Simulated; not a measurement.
# ThRhGe (BaPtSb type): from the first guess to the electronic structure, part 4 of 4

Task: find the zero-pressure cell of ThRhGe (BaPtSb type) and describe its electrons. The cell was built by placing the elements on the sites of a structure type; the runs don't test whether it is the stable form.

DFT LDA, scalar-relativistic, plane waves, PAW. Earlier steps stand in the parts before.

### 12 Pressure against volume so far

| step | level | mesh | relaxed | volume (Å³/atom) | pressure (GPa) |
| --- | --- | --- | --- | --- | --- |
| 2 | LDA | 6×6×4 | nothing | 25.799 | -18.91 |
| 3 | LDA | 6×6×4 | shape, atoms | 25.799 | -20.20 |
| 4 | LDA | 6×6×4 | shape, atoms | 24.509 | -17.66 |
| 5 | LDA | 6×6×4 | shape, atoms | 23.283 | -14.54 |
| 6 | LDA | 6×6×4 | shape, atoms | 22.119 | -10.18 |
| 7 | LDA | 6×6×4 | shape, atoms | 21.013 | -5.67 |
| 8 | LDA | 6×6×4 | shape, atoms | 19.965 | 0.96 |
| 9 | LDA | 6×6×4 | shape, atoms | 20.099 | 0.10 |
| 10 | LDA | 8×8×8 | shape, atoms | 20.099 | -0.87 |
| 11 | LDA | 8×8×8 | shape, atoms | 19.983 | -0.07 |

How the cell compares, before and after:

| cell as typed | before | after | change |
| --- | --- | --- | --- |
| a (Å) | 4.362 | 4.348 | -0.3 % |
| b (Å) | 4.362 | 4.348 | -0.3 % |
| c (Å) | 4.697 | 3.662 | -22.0 % |
| volume (Å³/atom) | 25.799 | 19.983 | -22.5 % |
| shortest distance (Å) | 2.518 | 2.510 | -0.3 % |
| space group | P-6m2 | P-6m2 | same |

### 13 A single point with the electronic structure

input.yaml

```yaml
crystal:
  lattice:
    - [4.3476897284, 0.0, 0.0]
    - [-2.1738448642, 3.7652097526, 0.0]
    - [0.0, 0.0, 3.6620729283]
  atoms:
    - { symbol: Th, position: [0.0, 0.0, 0.0] }
    - { symbol: Rh, position: [0.6666666667, 0.3333333333, 0.5] }
    - { symbol: Ge, position: [0.3333333333, 0.6666666667, 0.5] }
basis:
  ecutwfc: 420
  ecutrho_ratio: 4
kpoints:
  mp_grid: { grid: [8, 8, 8] }
  band_path:
    path:
      - [[0.0, 0.0, 0.0], [0.5, 0.0, 0.0], [0.33333333, 0.33333333, 0.0], [0.0, 0.0, 0.0], [0.0, 0.0, 0.5], [0.5, 0.0, 0.5], [0.33333333, 0.33333333, 0.5], [0.0, 0.0, 0.5]]
      - [[0.5, 0.0, 0.5], [0.5, 0.0, 0.0]]
      - [[0.33333333, 0.33333333, 0.5], [0.33333333, 0.33333333, 0.0]]
    npoints: 14
hamiltonian:
  xc: lda
scf:
  occupations: { method: gaussian, width: 0.05 }
  n_extra_bands: 15
output:
  forces: true
  stress: true
  eigenvalues: true
  populations: true
  hubbard: { sites: [{ species: Th, l: f }] }
  dos: { projected: true, de: 0.02, nscf_kmesh: { grid: [12, 12, 12] } }
  bader: false
  write_density: true
  write_potential: true
  elf: true
  volumetric_format: npy
```

Launch:

```console
$ dft run input.yaml --threads 4 --pin off --max-ram 4096MiB --backend cpu --events-out ev --progress --plain --runs-dir out
```

The log of the run:

```text
Warning: RAYON_NUM_THREADS=4 ignored (pool sized by the plan → 4); use --threads N
Th: projections on atomic orbitals take those of the free atom [Xe 4f14 5d10] 5f0 6s2 6p6 6d2 7s2, of charge +0.00 (hamiltonian.pseudopotentials.projection_atoms); the dataset's partial waves leave at most 9.8e-5 of an orbital's norm unspanned inside its sphere
scf.n_extra_bands = 15 over 22 filled bands (N_el = 43.0): the run solves 37 bands
Engine: dft, aarch64-unknown-linux-gnu
Pseudopotentials: kind: paw
Pseudopotential: Th, paw, valence charge 12, recommended cutoff 420 eV (normal), Th.paw
Pseudopotential: Rh, paw, valence charge 17, recommended cutoff 420 eV (normal), Rh.paw
Pseudopotential: Ge, paw, valence charge 14, recommended cutoff 420 eV (normal), Ge.paw
Functional definition: SPW92
  exchange = slater_x
  correlation = pw_c
Crystal: 3 atoms, lattice volume = 59.948 Å³
Basis set: ecut = 420 eV, 1183 PW (Γ)
Bands: 37, of which v1, the nominal top of the filled ones, is band 22 counted from 1 (21 counted from 0)
Symmetry: 12 space group operations
Space group: P-6m2 (ITA 187), of the structure as read, at distance tolerance 3.9e-5 Å
k-points: 50 of 512 (time reversal used)
Non-local potential: Th, projectors of the file, l = 0: 3, l = 1: 2, l = 2: 2, l = 3: 3
Non-local potential: Rh, projectors of the file, l = 0: 3, l = 1: 2, l = 2: 2, l = 3: 1
Non-local potential: Ge, projectors of the file, l = 0: 2, l = 1: 2, l = 2: 3, l = 3: 1
PAW form: soft (Blöchl's): semilocal exchange-correlation on the pseudo side does not see the compensation charge
PAW frozen core: Th, regenerated for the run's functional, and the local potential with it (the file was generated under x = pbe(κ = 0.804, μ = 0.2195149727645171), c = pbe(β = 0.06672455060314922))
PAW frozen core: Rh, regenerated for the run's functional, and the local potential with it (the file was generated under x = pbe(κ = 0.804, μ = 0.2195149727645171), c = pbe(β = 0.06672455060314922))
PAW frozen core: Ge, regenerated for the run's functional, and the local potential with it (the file was generated under x = pbe(κ = 0.804, μ = 0.2195149727645171), c = pbe(β = 0.06672455060314922))
PAW one-centre angular grid: Th, 590 points (default); XC on 64 Gauss nodes
PAW one-centre angular grid: Rh, 590 points (default); XC on 64 Gauss nodes
PAW one-centre angular grid: Ge, 590 points (default); XC on 64 Gauss nodes
Initial density: superposition of atomic densities (neutral atoms: chi_scale 0, normalization atom), corrected by the library's trained network
Initial wavefunctions: pseudopotential atomic-orbital guess
Functional: x = slater, c = lda
SCF iter   1: F=—  HF=-23369.494074 eV  |F-HF|=—  |Δ(HF+E_count)|=         —  Δρ=9.77e-3  dr2=5.12e-2  ethr=1.77e-3  ⟨swp⟩=5.3  Hψ=6765  notcnv=0  defer=122
preconditioner: auto → Kerker (q_TF=auto, 2.581 Å⁻¹)  [metal: Δε(μ)=0.017 eV  Ē_g=16.519 eV  σ=0.050 eV  W_gap=0.18  n_scr=20 (ndim 8)  ℏωp=27.6 eV  f_vac=0.000  D(μ)=2.77/eV (n_scr^D=26)]
SCF iter   2: F=—  HF=-23369.489142 eV  |F-HF|=—  |Δ(HF+E_count)|=   4.93e-3  Δρ=5.19e-3  dr2=1.48e-2  ethr=1.19e-4  ⟨swp⟩=2.0  Hψ=2623  notcnv=0  defer=318
SCF iter   3: F=—  HF=-23369.486284 eV  |F-HF|=—  |Δ(HF+E_count)|=   2.86e-3  Δρ=9.31e-4  dr2=5.31e-4  ethr=3.43e-5  ⟨swp⟩=2.3  Hψ=2434  notcnv=0  defer=318
SCF iter   4: F=—  HF=-23369.485945 eV  |F-HF|=—  |Δ(HF+E_count)|=   3.38e-4  Δρ=3.88e-4  dr2=1.18e-4  ethr=1.23e-6  ⟨swp⟩=2.0  Hψ=2197  notcnv=0  defer=318
SCF iter   5: F=—  HF=-23369.485895 eV  |F-HF|=—  |Δ(HF+E_count)|=   5.00e-5  Δρ=1.39e-4  dr2=1.08e-5  ethr=2.75e-7  ⟨swp⟩=2.0  Hψ=2298  notcnv=0  defer=318
SCF iter   6: F=—  HF=-23369.485894 eV  |F-HF|=—  |Δ(HF+E_count)|=   1.83e-6  Δρ=2.41e-5  dr2=3.66e-7  ethr=2.50e-8  ⟨swp⟩=2.3  Hψ=2132  notcnv=0  defer=320
SCF iter   7: F=-23369.485893 eV  HF=-23369.485893 eV  |F-HF|=7.20e-9  |Δ(HF+E_count)|=   4.65e-8  Δρ=5.01e-6  dr2=1.64e-8  ethr=2.33e-10  ⟨swp⟩=13.1  Hψ=11985  notcnv=0
SCF 1 converged in 7 iterations: F = -23369.485893 eV  dr2 = 1.64e-8
NSCF: frozen V_eff on 129 k-points
NSCF: frozen V_eff on 133 k-points
SCF converged after 7 iterations
Free energy (F): -23369.485893 eV
Harris-Foulkes:  -23369.485893 eV  (|F-HF|=7.20e-9)
Internal energy: -23369.482108 eV  (E = F + TS)
E sigma→0 (E₀):  -23369.484001 eV
Entropy (-TS):   -0.003785 eV (-1.262 meV/atom)
Fermi energy:    16.593957 eV
--- Per-component energies (eV) ---
  E_band       = -191.658478
  E_kinetic    = 918.350757
  E_local      = -4689.779183  (includes V_loc(G=0)·N_el)
  E_nonlocal   = 946.044433
  E_hartree    = 1901.095100
  E_xc         = -685.311769
  E_vxc        = -526.337383  (∫ρ·V_xc dr)
  E_paw        = -17096.714627  (= ΣΔE_a)
  E_vpaw       = -642.125451  (= ΣTr[D̂ρ^β])
  E_aug_tail   = 0.001092  (compensation charges beyond the density's cutoff)
  E_ewald      = -4665.939599
  E_core_change = 2.771687  (= ΣΔE_core)
  E_smearing   = -0.003785  (= −TS)
  E_closure    = 0.000000  (closes the sum)
  Σ components = -23369.485893   (vs F -23369.485893, Δ=0.00e0)
--- Forces (eV/Å), atoms counted from 1 ---
  atom   1  Th    -0.00000000    -0.00000000     0.00000000
  atom   2  Rh     0.00000000    -0.00000000     0.00000000
  atom   3  Ge     0.00000000     0.00000000     0.00000000
  max |Σ_I F_I| component: 7.40e-17 eV/Å
--- Stress (GPa, compression-positive) ---
       -0.058845       0.000000       0.000000
        0.000000      -0.058845       0.000000
        0.000000       0.000000      -0.096698
  P = ⅓ Tr σ = -0.0715 GPa (-0.715 kbar)
--- Band table (eV; the first three rows and the last of 50) ---
  k-point 0: bands = ["-61.2700", "-29.2994", "-29.2994", "-29.2092", "-22.5787", "-7.4220", "-7.3975", "-7.3975", "-7.3485", "-7.3485", "-0.4260", "-0.4260", "-0.0853", "6.5133", "12.6854", "12.6854", "12.8963", "14.3844", "14.3844", "16.0146", "16.3871", "16.3871", "17.4797", "18.9108", "19.1431", "19.1431", "19.4934", "19.4934", "19.6917", "21.0032", "21.1587", "21.4068", "21.4068", "23.8610", "23.8610", "25.1430", "25.8018"]
  k-point 1: bands = ["-61.2699", "-29.2992", "-29.2992", "-29.2112", "-22.5691", "-7.4200", "-7.3987", "-7.3987", "-7.3480", "-7.3480", "-0.4041", "-0.4041", "-0.3145", "6.7995", "12.5793", "12.5793", "13.0250", "14.3540", "14.3540", "16.3710", "16.4594", "16.4594", "16.8033", "18.8792", "19.1270", "19.1270", "19.5014", "19.5014", "19.6972", "20.5936", "21.0590", "21.0590", "21.8895", "24.1064", "24.1064", "25.9419", "25.9419"]
  k-point 2: bands = ["-61.2698", "-29.2988", "-29.2988", "-29.2161", "-22.5458", "-7.4151", "-7.4017", "-7.4017", "-7.3468", "-7.3468", "-0.8078", "-0.3506", "-0.3506", "7.4936", "12.3745", "12.3745", "13.1340", "14.1412", "14.1412", "15.6770", "16.7725", "16.7725", "17.3564", "18.7987", "19.0798", "19.0798", "19.5635", "19.5635", "19.7105", "20.5982", "20.5982", "20.6648", "22.3675", "23.4504", "23.4504", "26.4273", "27.4208"]
  k-point 49: bands = ["-61.2695", "-29.3004", "-29.2995", "-29.2210", "-22.5043", "-7.4090", "-7.4030", "-7.4005", "-7.3563", "-7.3492", "-1.1751", "-0.6164", "-0.4618", "8.0042", "11.9459", "13.3258", "14.0457", "14.2577", "14.5808", "15.5770", "15.7288", "16.4245", "17.0633", "18.6967", "18.8720", "19.0454", "19.6366", "19.6505", "19.7323", "19.8218", "21.7152", "21.9339", "22.8009", "24.6524", "24.7415", "25.3923", "26.1205"]
--- Löwdin populations: 3 sites ---
  site symbol       q [e]
     0     Th     11.8457
     1     Rh     16.8408
     2     Ge     14.2016
  spilling = 0.002604 (of n_electrons = 43.000000)
--- Occupation matrices: 1 shell (Löwdin-built; ε = 2.00e-2, provisional) ---
  Th0 f_5F: site group D3h (-6m2)
  Th0 f_5F -      Tr n = 0.3280  λ = 0.033 0.034 0.041 0.052 0.052 0.058 0.058  [7× z3 0.14 E''(0.29)]
  Tr n, λ and their labels are of the run-group-symmetrised matrices; stabiliser: 24 of 24 elements of G0×{1,Θ} (closed), max defect 3.8e-16 at τ = 4.2e-3
```

It took 25 s on 4 threads of Arm Neoverse N1, shared host; peak memory 0.51 GiB.

Read off: volume 19.983 Å³/atom, pressure -0.07 GPa, metallic.

Band energies at the corners of the path (eV from the Fermi level), the three nearest on each side:

| point | filled | empty |
| --- | --- | --- |
| Γ | -0.58 -0.21 -0.21 | 0.89 2.32 2.55 |
| M | -2.39 -2.33 -0.11 | 0.73 1.01 2.37 |
| K | -2.58 -1.75 -1.35 | 1.27 1.65 1.74 |
| A | -2.92 -2.92 -0.99 | 0.87 0.87 1.36 |
| L | -1.53 -0.78 -0.66 | 0.56 2.28 2.53 |
| H | -2.09 -1.06 -0.82 | 0.00 0.49 2.02 |

Bands that cross the Fermi level on the path (counted from 0), with the number of crossings: 20: 5, 21: 10, 22: 2.

Counts of states by energy window, in eV from the Fermi level:

| from | to | total | Th 5f | Rh 4d | Th 6d | Ge 4p |
| --- | --- | --- | --- | --- | --- | --- |
| -7 | -6 | 0.00 | 0.00 | 0.00 | 0.00 | 0.00 |
| -6 | -5 | 0.00 | 0.00 | 0.00 | 0.00 | 0.00 |
| -5 | -4 | 2.10 | 0.03 | 0.63 | 0.40 | 0.66 |
| -4 | -3 | 2.71 | 0.06 | 1.45 | 0.43 | 0.58 |
| -3 | -2 | 4.63 | 0.14 | 3.39 | 0.50 | 0.35 |
| -2 | -1 | 2.70 | 0.12 | 1.59 | 0.48 | 0.26 |
| -1 | 0 | 2.76 | 0.27 | 1.01 | 0.58 | 0.69 |
| 0 | 1 | 1.83 | 0.32 | 0.30 | 0.67 | 0.38 |
| 1 | 2 | 1.51 | 0.45 | 0.21 | 0.58 | 0.13 |
| 2 | 3 | 8.71 | 7.00 | 0.49 | 0.83 | 0.13 |
| 3 | 4 | 5.62 | 4.37 | 0.21 | 0.78 | 0.14 |
| 4 | 5 | 2.71 | 0.59 | 0.15 | 1.40 | 0.19 |
| 5 | 6 | 2.18 | 0.25 | 0.11 | 0.92 | 0.29 |

Below -7 eV the file holds 2.0 more states, down to its end at -10 eV.

The projection uses the shells of the potentials' files: it has no valence p orbitals on Rh, so such weight is missing from the shares.

The shells' filling, with natural orbitals sorted by occupation:

| shell | channel | electrons | over 0.8 | 0.2 to 0.8 | under 0.2 |
| --- | --- | --- | --- | --- | --- |
| Th 5f (atom 1) | each spin | 0.33 | 0 | 0 | 7 |

Density in a lattice plane of the grid's cell (edges 4.35 and 4.35 Å, at 0.500 of the third edge), which holds Rh and Ge.

Ten even steps from ' ' (0.11 e/Å³) to '@' (39.99 e/Å³):
```
                                                
                                                
                                                
                  ....                          
              ..--==::..                        
            ::++%%%%--..                        
          ..==%%@@**::                          
          ..--++==::                            
            ......                              
                                    ..          
                              ..........        
                            ..::::::::....      
                          ..::------::..        
                          ..::----::....        
                        ....::::::....          
                          ........              
                                                
                                                
                                                
                                                
```
Columns run along the first of these edges and rows up along the second, over one cell in 24 and 20 even steps from the bottom left corner. Atoms in the plane (fractional): Rh at (0.67, 0.33), Ge at (0.33, 0.67).

ELF in the same plane.

Ten even steps from ' ' (0.01) to '@' (0.78):
```
    ..::--==++******++++++++******++==--::..    
....::--==++****++++++++++++******++==::........
::::--==++**++++==========++++****++==--::::::::
--==++++**++==--::....::--==++****++====--------
==++****++==--..      ..--==++****++++==========
++****++==--..        ..--++++**++++============
++****++--..          ::==++**++====----------==
==++++++--..        ::==++++==------------------
==++++++--::......--==++++==------==++++==----::
==++++++==------==++++++==::--++**######**++--::
==++++++++++++++++++++--::--**##%%@@@@%%##++--::
==******++++++****++==::--**%%@@@@@@@@@@##++----
++**************++==----++%%@@@@@@@@@@%%##==----
++++++++++++++++==----==##@@@@@@@@@@@@##++----==
============++====----++##@@@@@@@@%%##++==--====
----::::--========--==++##%%@@%%%%**++==--======
::....::::========----==++**##**++==----======--
........::========--------====--------======--::
      ..::========----::::::::----========--....
    ....::====++++==============++++====::....  
```
Columns run along the first of these edges and rows up along the second, over one cell in 24 and 20 even steps from the bottom left corner. Atoms in the plane (fractional): Rh at (0.67, 0.33), Ge at (0.33, 0.67).

Both are smooth fields of the valence electrons: close to the nuclei they are not physical.

Outside the cores ELF peaks at 0.52 beside Ge, off the lines to its neighbours, 1.3 Å from Ge.

### 14 Summary of results

The summary covers parts 1 to 4. Changes of volume or cell count from the first structure of part 1.

| quantity | value |
| --- | --- |
| space group | P-6m2 (No. 187) |
| conventional cell | a = 4.348 Å, b = 4.348 Å, c = 3.662 Å, α = 90.00°, β = 90.00°, γ = 120.00° |
| volume | 19.983 Å³/atom |
| pressure | -0.07 GPa |
| gap | none (metal) |
| states at the Fermi level | 2.1 per eV per cell |
| highest ELF outside the cores | 0.52, about 1.3 Å from Ge |

Over the 10 runs shown the cell moved from 25.80 to 19.98 Å³/atom, a change of -22.5 %, where the pressure is zero within 0.07 GPa. The shape changed strongly (edges by -0, -0, -22 %), so the end may no longer be the structure type named at the start. Bands cross the Fermi level, so it is a metal at this level; the largest share of the states at the Fermi level is Th 6d (32 % of the projected weight, then Ge 4p with 27 %). Spin–orbit coupling is left out, though the cell holds Th; in elements this heavy it can shift levels and gaps by tenths of an eV.
